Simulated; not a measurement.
# WO+ (quartet): inputs that go wrong

2 inputs are run for WO+ (quartet) as typed; the log has to tell whether the result can be used and what must change.

Computed with an electronic-structure code, Gaussian basis. Level: the settings change from run to run.

22 further runs of the same task are left out: 6 that didn't finish, 16 set aside as unsound or not needed.

**1. The geometry**

The geometry is a PBE0/def2-TZVP stationary point (not a proven minimum) of the parent state, kept for this charge and spin. No spin-orbit coupling is included. Elements past krypton take def2 core potentials.

2 atoms, charge 1, spin multiplicity 4.

Atoms are counted from 1 here; the program's logs count them from 0.

Bond lengths: W1–O2 1.703 Å.

**2. Attempt 1**

Input file in.yaml:

```yaml
crystal:
  periodic: [false, false, false]
  atoms:
    - {symbol: W, position_ang: [0.000000, 0.000000, 0.000000]}
    - {symbol: O, position_ang: [0.000000, 0.000000, 1.703200]}
basis:
  gaussian: {orbitals: def2-mTZVP}
total_charge: 1
correlation: {method: sc_nevpt2, electrons: outside_noble_gas, active_space: {window: {electrons: 5, orbitals: 5}}}
magnetization: {spin_polarized: true, initial_magnetization: 3}
```

On the command line:

```bash
$ dft run in.yaml --threads 1 --pin off --events-out ev --progress --plain --max-ram 2393MiB
```

The program printed:

```text
Error: invalid value for `correlation.active_space`: it starts from restricted Hartree–Fock orbitals; set hamiltonian.xc: hf without magnetization.spin_polarized
```

Wall time 0.03 s (1 thread of Arm Neoverse V2, shared host).

**Diagnosis.** The run was refused. An active space is asked on unrestricted orbitals. Cure: drop spin_polarized: true.

**3. Attempt 2**

Input file in.yaml:

```yaml
crystal:
  periodic: [false, false, false]
  atoms:
    - {symbol: W, position_ang: [0.000000, 0.000000, 0.000000]}
    - {symbol: O, position_ang: [0.000000, 0.000000, 1.703200]}
basis:
  gaussian: {orbitals: def2-SVP, fitting: {mean_field: def2-universal-jkfit}}
total_charge: 1
magnetization: {spin_polarized: false, initial_magnetization: 3}
hamiltonian: {xc: pbe}
correlation: {active_space: {window: {electrons: 5, orbitals: 5}}}
```

The command is unchanged.

The program printed:

```text
Error: invalid value for `correlation.active_space`: it starts from restricted Hartree–Fock orbitals; set hamiltonian.xc: hf without magnetization.spin_polarized
```

Run time: 0.03 s. Hardware: 1 thread of Arm Neoverse V2, shared host.

Diagnosis: The run was refused. An active space is asked on a functional's orbitals. To mend it, start from Hartree-Fock.

**4. Summary**

```
attempt                   level    ended                                                cause    time
      1  NEVPT2(5,5)/def2-mTZVP  refused    an active space is asked on unrestricted orbitals  0.03 s
      2    CASSCF(5,5)/def2-SVP  refused  an active space is asked on a functional's orbitals  0.03 s
```

2 refused.
